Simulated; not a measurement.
**C2H5S: atomisation energy**

How much energy holds C2H5S together? Aim: an atomisation energy, for C2H5S, run from a script. SMILES: [CH2]SC.

All numbers are computed with an electronic-structure code, driven from Python. Level of theory: B3LYP/cc-pVDZ.

## (1) The system

Bond lengths: C1–S2 1.659 Å, S2–C3 1.801 Å, C1–H4 1.030 Å, C1–H5 1.141 Å, C3–H6 1.094 Å, C3–H7 1.150 Å, C3–H8 1.041 Å. Angles: C1–S2–C3 98.8°, S2–C1–H4 123.8°, S2–C1–H5 120.2°, H4–C1–H5 115.9°, S2–C3–H6 110.1°, S2–C3–H7 107.5°, S2–C3–H8 111.3°, H6–C3–H7 106.7°, H6–C3–H8 113.4°, H7–C3–H8 107.5°.

c2h5s.xyz, read by the script:

```xyz
8

C    -0.73450    1.08570   -0.65510
S     0.85200    0.62550   -0.50110
C     0.61170   -0.86610    0.47910
H    -1.52230    0.57980   -0.22600
H    -1.00630    2.02230   -1.24690
H     0.17400   -0.61240    1.44950
H     1.65020   -1.31150    0.69140
H     0.06720   -1.58040   -0.04660
```

## (2) The script

tae.py

```python
'''Energy to split C2H5S into its atoms.'''

from collections import Counter

import dft as az

BASIS = 'cc-pVDZ'
XC = 'B3LYP'


def energy(molecule, charge=0, unpaired=0):
    calc = molecule.calculation().basis(gaussian=BASIS).functional(XC)
    if charge:
        calc = calc.charge(charge)
    if unpaired:
        calc = calc.spin('collinear', total=unpaired)
    report = calc.run(threads=1, pin='off').report
    if report['published_state_doubts']:
        print('  doubts:', report['published_state_doubts'])
    return report['free_energy_ev']

c2h5s = az.Crystal.molecule_from_extxyz('c2h5s.xyz')

# unpaired electrons of the ground-state atoms
unpaired = {'C': 2, 'S': 2, 'H': 1}
counts = Counter(site.symbol for site in c2h5s.cartesian_sites)
atom_energy = {s: energy(az.Crystal.molecule().atom(s, (0, 0, 0)), 0, unpaired[s]) for s in counts}
whole = energy(c2h5s, 0, 1)
for s, e in atom_energy.items():
    print(f'{s:2s} x{counts[s]}  {e:14.5f} eV')
print(f'C2H5S: {whole:.5f} eV')
split = sum(counts[s] * e for s, e in atom_energy.items()) - whole
print(f'atomisation energy (no zero-point term): {23.060548 * split:.1f} kcal/mol, {split / sum(counts.values()):.3f} eV an atom')
```

## (3) The calls as engine input

The package turns the script's settings into the engine's input (first run):

```yaml
crystal:
  periodic: [false, false, false]
  atoms:
    - { symbol: C, position_ang: [0.0, 0.0, 0.0] }
basis:
  gaussian:
    orbitals: cc-pVDZ
hamiltonian:
  xc: b3lyp
magnetization:
  spin_polarized: true
  initial_magnetization: 2.0
```

## (4) The run

Started as:

```sh
> python tae.py
```

The log of the run:

```text
C  x2     -1030.00471 eV
S  x1    -10833.53535 eV
H  x5       -13.63992 eV
C2H5S: -12989.63580 eV
atomisation energy (no zero-point term): 643.2 kcal/mol, 3.486 eV an atom
```

It took 3.7 s on 1 thread of Intel Xeon Platinum 8488C (Sapphire Rapids), shared host; peak memory 0.22 GiB.

## (5) What changed from run to run

The engine's inputs for the other runs:

Run 2, against run 1:

```diff
@@ -4 +4 @@
-    - { symbol: C, position_ang: [0.0, 0.0, 0.0] }
+    - { symbol: S, position_ang: [0.0, 0.0, 0.0] }
```

Run 3, against run 1:

```diff
@@ -4 +4 @@
-    - { symbol: C, position_ang: [0.0, 0.0, 0.0] }
+    - { symbol: H, position_ang: [0.0, 0.0, 0.0] }
@@ -12 +12 @@
-  initial_magnetization: 2.0
+  initial_magnetization: 1.0
```

Run 4, against run 1:

```diff
@@ -4 +4,8 @@
-    - { symbol: C, position_ang: [0.0, 0.0, 0.0] }
+    - { symbol: C, position_ang: [-0.7345, 1.0857, -0.6551] }
+    - { symbol: S, position_ang: [0.852, 0.6255, -0.5011] }
+    - { symbol: C, position_ang: [0.6117, -0.8661, 0.4791] }
+    - { symbol: H, position_ang: [-1.5223, 0.5798, -0.226] }
+    - { symbol: H, position_ang: [-1.0063, 2.0223, -1.2469] }
+    - { symbol: H, position_ang: [0.174, -0.6124, 1.4495] }
+    - { symbol: H, position_ang: [1.6502, -1.3115, 0.6914] }
+    - { symbol: H, position_ang: [0.0672, -1.5804, -0.0466] }
@@ -12 +19 @@
-  initial_magnetization: 2.0
+  initial_magnetization: 1.0
```

Lines on the test bed's own set-up are left out of the output.

## (6) Run by run

One row for each of the 4 runs:

```tsv
run	system	unpaired or total moment	energy (eV)	<S²>	SCF cycles	CPU time (s)
1	C	2	-1030.0047	2.00	10	0.11
2	S	2	-10833.5353	2.00	13	0.23
3	H	1	-13.6399	0.75	6	0.04
4	C2H5S	1	-12989.6358	0.75	19	2.7
```

Totals carry meaning only in balanced differences at one level of theory.

## (7) Outcome

```
                         quantity           value
atomisation energy, no zero point  643.2 kcal/mol
                    runs compared               4
```

What this shows: Zero-point motion and spin-orbit terms of the atoms are left out, and both would lower it. 643.2 kcal/mol from the electronic energies, without the zero-point term. The geometry is a force-field or estimated start, not a minimum of this method, and the basis set is short of its limit. All parts are taken at fixed geometry, without zero-point energy. The species is open-shell (spin multiplicity 2). b3lyp holds the VWN-RPA fit, as in Gaussian; the form of ORCA and Turbomole is b3lyp5. For Al to Cl the sets with a tight d function, cc-pV(X+d)Z, are usual.
